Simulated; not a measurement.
# Al2BSb3: one candidate of a structure search, part 2 of 3

The task: take a trial cell of Al2BSb3 to zero force and stress.

DFT PBE, scalar-relativistic, plane waves, PAW. The steps go on from the part before.

## (3) Rough relaxation on the coarse mesh

Input file input.yaml:

```yaml
crystal:
  lattice:
    - [-1.96745419, 1.96745419, 8.34720119]
    - [1.96745419, -1.96745419, 8.34720119]
    - [1.96745419, 1.96745419, -8.34720119]
  atoms:
    - { symbol: Al, position: [0.91666667, 0.41666667, 0.5] }
    - { symbol: Al, position: [0.58333333, 0.08333333, 0.5] }
    - { symbol: B, position: [0.25, 0.75, 0.5] }
    - { symbol: Sb, position: [0.66666667, 0.66666667, 0.0] }
    - { symbol: Sb, position: [0.0, 0.0, 0.0] }
    - { symbol: Sb, position: [0.33333333, 0.33333333, 0.0] }
basis:
  ecutwfc: 420
kpoints:
  mp_grid: { grid: [6, 6, 6] }
hamiltonian:
  xc: pbe
scf:
  occupations: { method: gaussian, width: 0.1 }
  lower_state_search: "off"
output:
  forces: true
  stress: true
  eigenvalues: true
relax:
  adjacent_minimum: "off"
  f_tol: 0.04
  max_steps: 70
  cell: { stress_tol: 0.4 }
```

Started as:

```
> dft run input.yaml --threads 1 --pin off --max-ram 2560MiB --backend cpu --events-out ev --progress --plain --runs-dir out
```

What it wrote:

```text
Warning: RAYON_NUM_THREADS=1 ignored (pool sized by the plan → 1); use --threads N
basis.fft_grid_basis auto: the FFT boxes are laid along the combinations [[1, 0, 1], [0, 1, 1], [0, 0, 1]] of the cell's own vectors, 3.935, 3.935 and 8.799 Å long. The dense box has 27×27×60 points. Along the cell's own vectors, as sized, it would have 60×60×60, 4.94 times as many. Of the 8 symmetry operations that the crystal satisfies within crystal.symmetry.tolerance (time reversal apart; of a slab, those that keep its plane) the dense box along the cell's own vectors carries 8, and the one as laid loses 6 of those. basis.fft_grid_basis: typed keeps the cell's own vectors: state it where this run's energies or levels are differenced outside the engine with another run's, or held beside a run that keeps those vectors.
Engine: dft, aarch64-unknown-linux-gnu
[... 5 set-up lines as earlier in the session ...]
  parameter kappa = 0.804
  parameter beta = 0.06672455060314922
  exchange = pbe_x(kappa = kappa, mu = beta*pi^2/3)
  correlation = pbe_c(beta = beta)
Crystal: 6 atoms, lattice volume = 129.244 Å³
Basis set: ecut = 420 eV, 2543 PW (Γ), FFT grids on a1+a3, a2+a3, a3, exchange–correlation on 54×54×120 points (8 copies of the dense FFT grid, shifted against one another)
Bands: 33, of which v1, the nominal top of the filled ones, is band 27 counted from 1 (26 counted from 0)
Symmetry: 8 space group operations
Space group: I-4m2 (ITA 119), of the structure as read, at distance tolerance 5.1e-5 Å
k-points: 30 of 216 (time reversal used)
Non-local potential: Al, projectors of the file, l = 0: 2, l = 1: 2, l = 2: 1
Non-local potential: B, projectors of the file, l = 0: 2, l = 1: 2, l = 2: 1
Non-local potential: Sb, projectors of the file, l = 0: 2, l = 1: 2, l = 2: 2, l = 3: 2
PAW form: soft (Blöchl's): semilocal exchange-correlation on the pseudo side does not see the compensation charge
PAW one-centre angular grid: Al, 110 points (default); XC on 64 Gauss nodes
PAW one-centre angular grid: B, 110 points (default); XC on 64 Gauss nodes
PAW one-centre angular grid: Sb, 590 points (default); XC on 64 Gauss nodes
Initial density: superposition of atomic densities (neutral atoms: chi_scale 0, normalization atom), corrected by the library's trained network
Initial wavefunctions: pseudopotential atomic-orbital guess
Functional: x = pbe(κ = 0.804, μ = 0.2195149727645171), c = pbe(β = 0.06672455060314922)
SCF iter   1: F=—  HF=-20681.153372 eV  |F-HF|=—  |Δ(HF+E_count)|=         —  Δρ=1.76e-3  dr2=9.05e-3  ethr=1.77e-3  ⟨swp⟩=7.1  Hψ=4599  notcnv=0
preconditioner: auto → Resta (q_TF=auto, 2.359 Å⁻¹)  ε∞=4.8  [insulator: Δε(μ)=0.361 eV  Ē_g=8.248 eV  σ=0.100 eV  W_gap=0.99  n_scr=26 (ndim 8)  ℏωp=16.0 eV  f_vac=0.004  D(μ)=0.01/eV (n_scr^D=0)  ε∞_Penn≈4.8]
SCF iter   2: F=—  HF=-20681.149821 eV  |F-HF|=—  |Δ(HF+E_count)|=   3.55e-3  Δρ=9.82e-4  dr2=1.87e-3  ethr=1.68e-5  ⟨swp⟩=2.0  Hψ=2008  notcnv=0
SCF iter   3: F=—  HF=-20681.149718 eV  |F-HF|=—  |Δ(HF+E_count)|=   1.03e-4  Δρ=3.70e-4  dr2=3.01e-4  ethr=3.46e-6  ⟨swp⟩=3.0  Hψ=1754  notcnv=0
SCF iter   4: F=—  HF=-20681.149805 eV  |F-HF|=—  |Δ(HF+E_count)|=   8.68e-5  Δρ=1.42e-4  dr2=4.92e-5  ethr=5.57e-7  ⟨swp⟩=2.0  Hψ=1235  notcnv=0
SCF iter   5: F=—  HF=-20681.149932 eV  |F-HF|=—  |Δ(HF+E_count)|=   1.27e-4  Δρ=5.02e-5  dr2=4.81e-6  ethr=9.11e-8  ⟨swp⟩=2.0  Hψ=1300  notcnv=0
SCF iter   6: F=—  HF=-20681.149936 eV  |F-HF|=—  |Δ(HF+E_count)|=   3.47e-6  Δρ=1.19e-5  dr2=2.37e-7  ethr=8.91e-9  ⟨swp⟩=2.0  Hψ=1750  notcnv=0
SCF iter   7: F=-20681.149936 eV  HF=-20681.149936 eV  |F-HF|=6.13e-9  |Δ(HF+E_count)|=   9.35e-9  Δρ=3.50e-6  dr2=1.51e-8  ethr=1.85e-10  ⟨swp⟩=9.8  Hψ=4590  notcnv=0
SCF 1 converged in 7 iterations: F = -20681.149936 eV  dr2 = 1.51e-8
relax step   1: F+E_penalty+E_count = -20681.14993559 eV  Δ(F+E_penalty+E_count) = +0.000e0 eV  max|allowed force component| = 3.808e0 eV/Å  Δτ_max = 0.0000 Å  P = +19.633 GPa  Ω = 129.244 Å³  (7 SCF iters, dr2 threshold 1.00e-7 eV, accepted)
Crystal: 6 atoms, lattice volume = 141.997 Å³
Basis set: ecut = 420 eV, 2785 PW (Γ), FFT grids on a1+a3, a2+a3, a3, exchange–correlation on 54×54×120 points (8 copies of the dense FFT grid, shifted against one another)
Initial density: handed on by an earlier stage of this run
Initial wavefunctions: those handed on with the density
iter 1 solved again at ethr=2.42e-4 eV; its pass at ethr=3.10e-3 eV (dr2=1.31e-1 eV) is discarded
SCF iter   1: F=—  HF=-20683.061172 eV  |F-HF|=—  |Δ(HF+E_count)|=         —  Δρ=1.12e-2  dr2=1.32e-1  ethr=2.42e-4  ⟨swp⟩=1.0  Hψ=6288  notcnv=0
preconditioner: auto → Resta (q_TF=auto, 2.322 Å⁻¹)  ε∞=4.7  [insulator: Δε(μ)=0.193 eV  Ē_g=7.894 eV  σ=0.100 eV  W_gap=0.82  n_scr=34 (ndim 8)  ℏωp=15.3 eV  f_vac=0.014  D(μ)=0.06/eV (n_scr^D=0)  ε∞_Penn≈4.7]
SCF iter   2: F=—  HF=-20683.041671 eV  |F-HF|=—  |Δ(HF+E_count)|=   1.95e-2  Δρ=5.71e-3  dr2=3.43e-2  ethr=2.42e-4  ⟨swp⟩=2.1  Hψ=1240  notcnv=0
SCF iter   3: F=—  HF=-20683.042548 eV  |F-HF|=—  |Δ(HF+E_count)|=   8.77e-4  Δρ=1.38e-3  dr2=3.06e-3  ethr=6.35e-5  ⟨swp⟩=2.4  Hψ=1225  notcnv=0
SCF iter   4: F=—  HF=-20683.043696 eV  |F-HF|=—  |Δ(HF+E_count)|=   1.15e-3  Δρ=3.20e-4  dr2=2.96e-4  ethr=5.66e-6  ⟨swp⟩=2.0  Hψ=1308  notcnv=0
SCF iter   5: F=—  HF=-20683.043932 eV  |F-HF|=—  |Δ(HF+E_count)|=   2.37e-4  Δρ=1.34e-4  dr2=3.94e-5  ethr=5.48e-7  ⟨swp⟩=2.0  Hψ=1348  notcnv=0
SCF iter   6: F=—  HF=-20683.043959 eV  |F-HF|=—  |Δ(HF+E_count)|=   2.67e-5  Δρ=3.95e-5  dr2=2.84e-6  ethr=7.30e-8  ⟨swp⟩=3.0  Hψ=1727  notcnv=0
SCF iter   7: F=-20683.043961 eV  HF=-20683.043961 eV  |F-HF|=9.16e-8  |Δ(HF+E_count)|=   2.14e-6  Δρ=7.28e-6  dr2=8.53e-8  ethr=1.11e-9  ⟨swp⟩=8.0  Hψ=4660  notcnv=0
SCF 2 converged in 7 iterations: F = -20683.043961 eV  dr2 = 8.53e-8
relax step   2: F+E_penalty+E_count = -20683.04396117 eV  Δ(F+E_penalty+E_count) = -1.894e0 eV  max|allowed force component| = 5.844e-1 eV/Å  Δτ_max = 0.1949 Å  P = +7.183 GPa  Ω = 141.997 Å³  energy of the carried Pulay correction = -4.278e-3 eV  (7 SCF iters, dr2 threshold 6.00e-7 eV, accepted)
Crystal: 6 atoms, lattice volume = 151.239 Å³
Basis set: ecut = 420 eV, 2947 PW (Γ), FFT grids on a1+a3, a2+a3, a3, exchange–correlation on 54×54×120 points (8 copies of the dense FFT grid, shifted against one another)
iter 1 solved again at ethr=6.58e-5 eV; its pass at ethr=3.10e-3 eV (dr2=3.55e-2 eV) is discarded
SCF iter   1: F=—  HF=-20683.369630 eV  |F-HF|=—  |Δ(HF+E_count)|=         —  Δρ=4.23e-3  dr2=3.59e-2  ethr=6.58e-5  ⟨swp⟩=1.1  Hψ=6098  notcnv=0
preconditioner: auto → Resta (q_TF=auto, 2.298 Å⁻¹)  ε∞=4.8  [insulator: Δε(μ)=0.171 eV  Ē_g=7.614 eV  σ=0.100 eV  W_gap=0.76  n_scr=34 (ndim 8)  ℏωp=14.8 eV  f_vac=0.014  D(μ)=0.07/eV (n_scr^D=0)  ε∞_Penn≈4.8]
SCF iter   2: F=—  HF=-20683.363241 eV  |F-HF|=—  |Δ(HF+E_count)|=   6.39e-3  Δρ=2.17e-3  dr2=8.70e-3  ethr=6.58e-5  ⟨swp⟩=2.0  Hψ=1178  notcnv=0
SCF iter   3: F=—  HF=-20683.363244 eV  |F-HF|=—  |Δ(HF+E_count)|=   2.79e-6  Δρ=6.20e-4  dr2=9.83e-4  ethr=1.61e-5  ⟨swp⟩=2.0  Hψ=1121  notcnv=0
SCF iter   4: F=—  HF=-20683.363578 eV  |F-HF|=—  |Δ(HF+E_count)|=   3.35e-4  Δρ=1.88e-4  dr2=1.07e-4  ethr=1.82e-6  ⟨swp⟩=2.0  Hψ=1331  notcnv=0
SCF iter   5: F=—  HF=-20683.363720 eV  |F-HF|=—  |Δ(HF+E_count)|=   1.41e-4  Δρ=6.77e-5  dr2=9.43e-6  ethr=1.98e-7  ⟨swp⟩=2.0  Hψ=1351  notcnv=0
SCF iter   6: F=—  HF=-20683.363732 eV  |F-HF|=—  |Δ(HF+E_count)|=   1.29e-5  Δρ=2.07e-5  dr2=8.18e-7  ethr=1.75e-8  ⟨swp⟩=2.0  Hψ=1754  notcnv=0
SCF iter   7: F=-20683.363733 eV  HF=-20683.363733 eV  |F-HF|=3.83e-8  |Δ(HF+E_count)|=   7.91e-7  Δρ=3.62e-6  dr2=2.46e-8  ethr=1.11e-9  ⟨swp⟩=7.1  Hψ=4265  notcnv=0
SCF 3 converged in 7 iterations: F = -20683.363733 eV  dr2 = 2.46e-8
relax step   3: F+E_penalty+E_count = -20683.36373321 eV  Δ(F+E_penalty+E_count) = -3.198e-1 eV  max|allowed force component| = 2.209e-1 eV/Å  Δτ_max = 0.0386 Å  P = +1.914 GPa  Ω = 151.239 Å³  energy of the carried Pulay correction = -7.137e-3 eV  (7 SCF iters, dr2 threshold 6.00e-7 eV, accepted)
Crystal: 6 atoms, lattice volume = 155.168 Å³
Basis set: ecut = 420 eV, 3011 PW (Γ), FFT grids on a1+a3, a2+a3, a3, exchange–correlation on 54×54×120 points (8 copies of the dense FFT grid, shifted against one another)
iter 1 solved again at ethr=1.11e-5 eV; its pass at ethr=3.10e-3 eV (dr2=5.99e-3 eV) is discarded
SCF iter   1: F=—  HF=-20683.395767 eV  |F-HF|=—  |Δ(HF+E_count)|=         —  Δρ=1.63e-3  dr2=6.29e-3  ethr=1.11e-5  ⟨swp⟩=2.5  Hψ=5540  notcnv=0
preconditioner: auto → Resta (q_TF=auto, 2.288 Å⁻¹)  ε∞=4.8  [insulator: Δε(μ)=0.119 eV  Ē_g=7.505 eV  σ=0.100 eV  W_gap=0.58  n_scr=34 (ndim 8)  ℏωp=14.6 eV  f_vac=0.011  D(μ)=0.11/eV (n_scr^D=0)  ε∞_Penn≈4.8]
SCF iter   2: F=—  HF=-20683.394508 eV  |F-HF|=—  |Δ(HF+E_count)|=   1.26e-3  Δρ=7.80e-4  dr2=1.30e-3  ethr=1.11e-5  ⟨swp⟩=2.0  Hψ=1209  notcnv=0
SCF iter   3: F=—  HF=-20683.394449 eV  |F-HF|=—  |Δ(HF+E_count)|=   5.93e-5  Δρ=2.60e-4  dr2=1.93e-4  ethr=2.40e-6  ⟨swp⟩=2.2  Hψ=1145  notcnv=0
SCF iter   4: F=—  HF=-20683.394527 eV  |F-HF|=—  |Δ(HF+E_count)|=   7.75e-5  Δρ=7.58e-5  dr2=1.82e-5  ethr=3.57e-7  ⟨swp⟩=2.0  Hψ=1287  notcnv=0
SCF iter   5: F=—  HF=-20683.394542 eV  |F-HF|=—  |Δ(HF+E_count)|=   1.50e-5  Δρ=2.59e-5  dr2=1.38e-6  ethr=3.37e-8  ⟨swp⟩=2.0  Hψ=1347  notcnv=0
SCF iter   6: F=-20683.394544 eV  HF=-20683.394544 eV  |F-HF|=5.96e-8  |Δ(HF+E_count)|=   2.23e-6  Δρ=8.27e-6  dr2=1.13e-7  ethr=1.11e-9  ⟨swp⟩=7.2  Hψ=4464  notcnv=0
SCF 4 converged in 6 iterations: F = -20683.394544 eV  dr2 = 1.13e-7
relax step   4: F+E_penalty+E_count = -20683.39454400 eV  Δ(F+E_penalty+E_count) = -3.081e-2 eV  max|allowed force component| = 3.073e-2 eV/Å  Δτ_max = 0.0178 Å  P = +0.236 GPa  Ω = 155.168 Å³  energy of the carried Pulay correction = -8.297e-3 eV  (6 SCF iters, dr2 threshold 6.00e-7 eV, accepted)
Basis set: ecut = 420 eV, 3011 PW (Γ), FFT grids on a1+a3, a2+a3, a3, exchange–correlation on 60×60×128 points (8 copies of the dense FFT grid, shifted against one another)
Initial wavefunctions: pseudopotential atomic-orbital guess (no wavefunctions were taken with the density)
iter 1 solved again at ethr=7.95e-7 eV; its pass at ethr=3.10e-3 eV (dr2=4.29e-4 eV) is discarded
SCF iter   1: F=—  HF=-20683.409003 eV  |F-HF|=—  |Δ(HF+E_count)|=         —  Δρ=1.89e-4  dr2=8.76e-6  ethr=7.95e-7  ⟨swp⟩=3.0  Hψ=6663  notcnv=0
preconditioner: auto → Resta (q_TF=auto, 2.288 Å⁻¹)  ε∞=4.8  [insulator: Δε(μ)=0.116 eV  Ē_g=7.503 eV  σ=0.100 eV  W_gap=0.57  n_scr=34 (ndim 8)  ℏωp=14.6 eV  f_vac=0.008  D(μ)=0.11/eV (n_scr^D=0)  ε∞_Penn≈4.8]
SCF iter   2: F=—  HF=-20683.409024 eV  |F-HF|=—  |Δ(HF+E_count)|=   2.16e-5  Δρ=1.01e-4  dr2=1.97e-6  ethr=1.62e-8  ⟨swp⟩=2.0  Hψ=1351  notcnv=0
SCF iter   3: F=—  HF=-20683.409059 eV  |F-HF|=—  |Δ(HF+E_count)|=   3.52e-5  Δρ=1.92e-5  dr2=1.19e-7  ethr=3.66e-9  ⟨swp⟩=2.0  Hψ=1353  notcnv=0
SCF iter   4: F=—  HF=-20683.409061 eV  |F-HF|=—  |Δ(HF+E_count)|=   1.11e-6  Δρ=2.84e-6  dr2=7.09e-9  ethr=2.20e-10  ⟨swp⟩=2.0  Hψ=1353  notcnv=0
SCF iter   5: F=-20683.409061 eV  HF=-20683.409061 eV  |F-HF|=4.04e-10  |Δ(HF+E_count)|=   1.59e-8  Δρ=3.80e-7  dr2=3.24e-10  ethr=7.11e-12  ⟨swp⟩=6.6  Hψ=4065  notcnv=0
SCF 5 converged in 5 iterations: F = -20683.409061 eV  dr2 = 3.24e-10
relax step   5: F+E_penalty+E_count = -20683.40906054 eV  Δ(F+E_penalty+E_count) = -1.452e-2 eV  max|allowed force component| = 3.083e-2 eV/Å  Δτ_max = 0.0000 Å  P = +0.335 GPa  Ω = 155.168 Å³  stress off target by 4.47e-1 GPa  SCF on the basis re-selected at this cell (its energy is not comparable with the rows above)  (5 SCF iters)
basis re-selected at this cell: Δ(F+E_penalty+E_count) = -1.452e-2 eV, ΔP = +0.100 GPa vs the last step (what re-selecting the basis moved, of the pressure what is left beyond the Pulay correction that the steps carried, after the strain that the cell walked since its last selection, with what the two solves' SCF thresholds leave and, on support functions, any second-order correction that the steps lacked; it is no measure of the basis error at this ecutwfc). The dense FFT grid was sized anew with the basis: this SCF ran on 30×30×64 points, the steps before it on 27×27×60, so part of this shift can come from that change (see relax.cell in the input reference). This SCF's stress stands 4.47e-1 GPa from its target on what of the cell is left free (relax.cell.stress_tol is 4.00e-1 GPa) and its largest allowed force component is 3.08e-2 eV/Å (relax.f_tol is 4.00e-2 eV/Å): not within both, so this SCF does not close the relaxation
Crystal: 6 atoms, lattice volume = 155.965 Å³
Basis set: ecut = 420 eV, 3027 PW (Γ), FFT grids on a1+a3, a2+a3, a3, exchange–correlation on 60×60×128 points (8 copies of the dense FFT grid, shifted against one another)
iter 1 solved again at ethr=3.72e-7 eV; its pass at ethr=3.10e-3 eV (dr2=2.01e-4 eV) is discarded
SCF iter   1: F=—  HF=-20683.410031 eV  |F-HF|=—  |Δ(HF+E_count)|=         —  Δρ=2.93e-4  dr2=2.15e-4  ethr=3.72e-7  ⟨swp⟩=3.0  Hψ=5335  notcnv=0
preconditioner: auto → Resta (q_TF=auto, 2.286 Å⁻¹)  ε∞=4.8  [insulator: Δε(μ)=0.110 eV  Ē_g=7.481 eV  σ=0.100 eV  W_gap=0.55  n_scr=34 (ndim 8)  ℏωp=14.6 eV  f_vac=0.009  D(μ)=0.11/eV (n_scr^D=0)  ε∞_Penn≈4.8]
SCF iter   2: F=—  HF=-20683.409935 eV  |F-HF|=—  |Δ(HF+E_count)|=   9.57e-5  Δρ=1.43e-4  dr2=4.81e-5  ethr=3.72e-7  ⟨swp⟩=2.0  Hψ=1212  notcnv=0
SCF iter   3: F=—  HF=-20683.409933 eV  |F-HF|=—  |Δ(HF+E_count)|=   2.55e-6  Δρ=4.79e-5  dr2=6.89e-6  ethr=8.90e-8  ⟨swp⟩=2.1  Hψ=1126  notcnv=0
SCF iter   4: F=—  HF=-20683.409935 eV  |F-HF|=—  |Δ(HF+E_count)|=   1.71e-6  Δρ=1.46e-5  dr2=6.71e-7  ethr=1.28e-8  ⟨swp⟩=2.0  Hψ=1328  notcnv=0
SCF iter   5: F=-20683.409935 eV  HF=-20683.409935 eV  |F-HF|=6.83e-8  |Δ(HF+E_count)|=   5.80e-7  Δρ=4.72e-6  dr2=4.65e-8  ethr=9.23e-10  ⟨swp⟩=6.8  Hψ=4147  notcnv=0
SCF 6 converged in 5 iterations: F = -20683.409935 eV  dr2 = 4.65e-8
relax step   6: F+E_penalty+E_count = -20683.40993516 eV  Δ(F+E_penalty+E_count) = -8.746e-4 eV  max|allowed force component| = 3.309e-3 eV/Å  Δτ_max = 0.0024 Å  P = +0.019 GPa  Ω = 155.965 Å³  energy of the carried Pulay correction = -2.240e-4 eV  (5 SCF iters, dr2 threshold 4.99e-7 eV, accepted)
iter 1 solved again at ethr=8.14e-7 eV; its pass at ethr=3.10e-3 eV (dr2=4.40e-4 eV) is discarded
SCF iter   1: F=—  HF=-20683.410194 eV  |F-HF|=—  |Δ(HF+E_count)|=         —  Δρ=8.06e-6  dr2=8.43e-8  ethr=8.14e-7  ⟨swp⟩=3.0  Hψ=6650  notcnv=0
eigensolver tolerance schedule: the retry pair's looser diagonalisation over-reported the residual by 5215.87 of it (diagonalisation noise at an unbounded share of the residual, at the tolerance the schedule requests for it); recorded, not acted on — ethr = c·dr2/N_el stays at c = 1.0e-1
preconditioner: auto → Resta (q_TF=auto, 2.286 Å⁻¹)  ε∞=4.8  [insulator: Δε(μ)=0.110 eV  Ē_g=7.480 eV  σ=0.100 eV  W_gap=0.55  n_scr=34 (ndim 8)  ℏωp=14.6 eV  f_vac=0.008  D(μ)=0.11/eV (n_scr^D=0)  ε∞_Penn≈4.8]
SCF iter   2: F=—  HF=-20683.410144 eV  |F-HF|=—  |Δ(HF+E_count)|=   5.01e-5  Δρ=4.60e-6  dr2=3.59e-8  ethr=1.56e-10  ⟨swp⟩=3.5  Hψ=2114  notcnv=0
SCF iter   3: F=—  HF=-20683.410144 eV  |F-HF|=—  |Δ(HF+E_count)|=   3.72e-8  Δρ=2.78e-6  dr2=1.38e-8  ethr=6.65e-11  ⟨swp⟩=2.0  Hψ=1209  notcnv=0
SCF iter   4: F=-20683.410144 eV  HF=-20683.410144 eV  |F-HF|=2.95e-10  |Δ(HF+E_count)|=   3.22e-8  Δρ=9.03e-7  dr2=1.55e-9  ethr=7.11e-12  ⟨swp⟩=5.0  Hψ=4399  notcnv=0
SCF 7 converged in 4 iterations: F = -20683.410144 eV  dr2 = 1.55e-9
relax step   7: F+E_penalty+E_count = -20683.41014444 eV  Δ(F+E_penalty+E_count) = -2.093e-4 eV  max|allowed force component| = 3.319e-3 eV/Å  Δτ_max = 0.0000 Å  P = +0.019 GPa  Ω = 155.965 Å³  stress off target by 1.97e-2 GPa  SCF on the basis re-selected at this cell (its energy is not comparable with the rows above)  (4 SCF iters)
basis re-selected at this cell: Δ(F+E_penalty+E_count) = -2.093e-4 eV, ΔP = -0.000 GPa vs the last step (what re-selecting the basis moved, of the pressure what is left beyond the Pulay correction that the steps carried, after the strain that the cell walked since its last selection, with what the two solves' SCF thresholds leave and, on support functions, any second-order correction that the steps lacked; it is no measure of the basis error at this ecutwfc). This SCF's stress stands 1.97e-2 GPa from its target on what of the cell is left free (relax.cell.stress_tol is 4.00e-1 GPa) and its largest allowed force component is 3.32e-3 eV/Å (relax.f_tol is 4.00e-2 eV/Å): within both
SCF converged after 4 iterations
Free energy (F): -20683.410144 eV
Harris-Foulkes:  -20683.410144 eV  (|F-HF|=2.95e-10)
Internal energy: -20683.409570 eV  (E = F + TS)
E sigma→0 (E₀):  -20683.409857 eV
Entropy (-TS):   -0.000574 eV (-0.096 meV/atom)
Fermi energy:    7.304335 eV
--- Per-component energies (eV) ---
  E_band       = -590.891126
  E_kinetic    = 708.851768
  E_local      = -5705.733977  (includes V_loc(G=0)·N_el)
  E_nonlocal   = 1124.722262
  E_hartree    = 2582.937717
  E_xc         = -522.994402
  E_vxc        = -379.895993  (∫ρ·V_xc dr)
  E_paw        = -14745.709708  (= ΣΔE_a)
  E_vpaw       = -1504.711456  (= ΣTr[D̂ρ^β])
  E_aug_tail   = -0.000011  (compensation charges beyond the density's cutoff)
  E_ewald      = -4125.483220
  E_smearing   = -0.000574  (= −TS)
  E_closure    = 0.000000  (closes the sum)
  Σ components = -20683.410144   (vs F -20683.410144, Δ=0.00e0)
--- Forces (eV/Å), atoms counted from 1 ---
  atom   1  Al     0.00000000     0.00000000    -0.00331915
  atom   2  Al     0.00000000     0.00000000     0.00331915
  atom   3  B      0.00000000     0.00000000     0.00000000
  atom   4  Sb    -0.00000000     0.00000000     0.00073420
  atom   5  Sb    -0.00000000    -0.00000000     0.00000000
  atom   6  Sb    -0.00000000     0.00000000    -0.00073420
  max |Σ_I F_I| component: 1.39e-17 eV/Å
--- Stress (GPa, compression-positive) ---
        0.019740       0.000000       0.000000
        0.000000       0.019740       0.000000
        0.000000       0.000000       0.017604
  P = ⅓ Tr σ = 0.0190 GPa (0.190 kbar)
--- Band table (eV; the first three rows and the last of 30) ---
  k-point 0: bands = ["-21.6182", "-21.6182", "-21.6163", "-21.6150", "-21.6001", "-21.6001", "-21.5863", "-21.5846", "-21.5795", "-21.5722", "-21.3141", "-21.3141", "-21.3042", "-21.3002", "-21.2781", "-4.4947", "-3.0779", "-2.6111", "2.0272", "2.3995", "4.2731", "4.2731", "5.5166", "5.5166", "6.9678", "7.2297", "7.2297", "7.3396", "7.9488", "8.8906", "9.4762", "9.5651", "9.8381"]
  k-point 1: bands = ["-21.6206", "-21.6156", "-21.6140", "-21.6124", "-21.6038", "-21.5999", "-21.5843", "-21.5825", "-21.5789", "-21.5737", "-21.3147", "-21.3146", "-21.3011", "-21.2992", "-21.2790", "-4.1037", "-2.7988", "-2.4138", "1.5577", "1.9993", "3.6739", "3.9679", "4.9436", "5.0631", "5.1300", "6.0084", "6.2808", "8.8908", "9.0794", "9.3971", "10.2908", "10.8144", "10.9073"]
  k-point 2: bands = ["-21.6251", "-21.6103", "-21.6095", "-21.6094", "-21.6087", "-21.5990", "-21.5813", "-21.5797", "-21.5771", "-21.5759", "-21.3158", "-21.3158", "-21.2971", "-21.2948", "-21.2809", "-3.0133", "-2.1544", "-2.0755", "0.5700", "1.6868", "2.5491", "3.2398", "3.2433", "4.7327", "4.8729", "4.9876", "5.3746", "8.1545", "8.5930", "8.8917", "9.2244", "11.7530", "11.9826"]
  k-point 29: bands = ["-21.6182", "-21.6182", "-21.6163", "-21.6150", "-21.6001", "-21.6001", "-21.5863", "-21.5846", "-21.5795", "-21.5722", "-21.3141", "-21.3141", "-21.3042", "-21.3002", "-21.2781", "-4.3756", "-3.6192", "-1.9296", "0.7824", "4.2072", "4.2072", "4.4088", "5.0588", "5.9372", "5.9372", "6.6081", "6.6081", "7.7429", "7.9146", "9.0181", "9.3409", "10.3972", "10.7330"]
--- Relaxed structure (5 steps of the walk, 5 accepted, 2 SCFs on fresh bases) ---
  F+E_penalty+E_count = -20683.41014444 eV   max|allowed force component| = 3.319e-3 eV/Å   (the final SCF, on the basis selected at the relaxed cell)
  cell:  # Å, volume = 155.9650 Å³
    - [-2.0745226529737524, 2.0745226529737524, 9.060055762452762]
    - [2.0745226529737524, -2.0745226529737524, 9.060055762452762]
    - [2.0745226529737524, 2.0745226529737524, -9.060055762452762]
  atoms:
    - { symbol: Al, position: [0.909919334616838, 0.40991933461683805, 0.5] }
    - { symbol: Al, position: [0.5900806653831622, 0.09008066538316202, 0.5000000000000001] }
    - { symbol: B, position: [0.24999999999999997, 0.7500000000000001, 0.5000000000000001] }
    - { symbol: Sb, position: [0.6813084959727699, 0.6813084959727699, -3.7719651636644316e-33] }
    - { symbol: Sb, position: [-2.684354238984595e-19, -2.684354238984605e-19, -9.248512983373998e-34] }
    - { symbol: Sb, position: [0.3186915040272304, 0.3186915040272304, 9.286496027783804e-34] }
```

It took 1.8 min on 1 thread of Arm Neoverse V1, shared host; peak memory 0.42 GiB.

Step by step:

```
step  energy from step 1 (eV/cell)  largest force component (eV/Å)  pressure (GPa)  volume (Å³)
   1                        0.0000                          3.8077           19.63       129.24
   2                       -1.8940                          0.5844            7.18       142.00
   3                       -2.2138                          0.2209            1.91       151.24
   4                       -2.2446                          0.0307            0.24       155.17
   5                       -2.2591                          0.0308            0.34       155.17
   6                       -2.2600                          0.0033            0.02       155.97
   7                       -2.2602                          0.0033            0.02       155.97
```

Step 1 is the start. Steps 5, 7 each repeat the geometry before them on a plane-wave basis chosen anew, so the energy can jump there without any move.

Lengths and angles in the start's conventional setting:

|  | before | after | change |
| --- | --- | --- | --- |
| a (Å) | 3.935 | 4.149 | +5.4 % |
| b (Å) | 3.935 | 4.149 | +5.4 % |
| c (Å) | 16.694 | 18.120 | +8.5 % |
| volume (Å³/atom) | 21.54 | 25.99 | +20.7 % |
| shortest distance (Å) | 2.410 | 2.419 | +0.4 % |
| space group (0.01 Å) | I-4m2 | I-4m2 | same |

The run keeps the 8 symmetry operations of the start, so it could not have lowered the symmetry.

(Continued in part 3 of 3.)
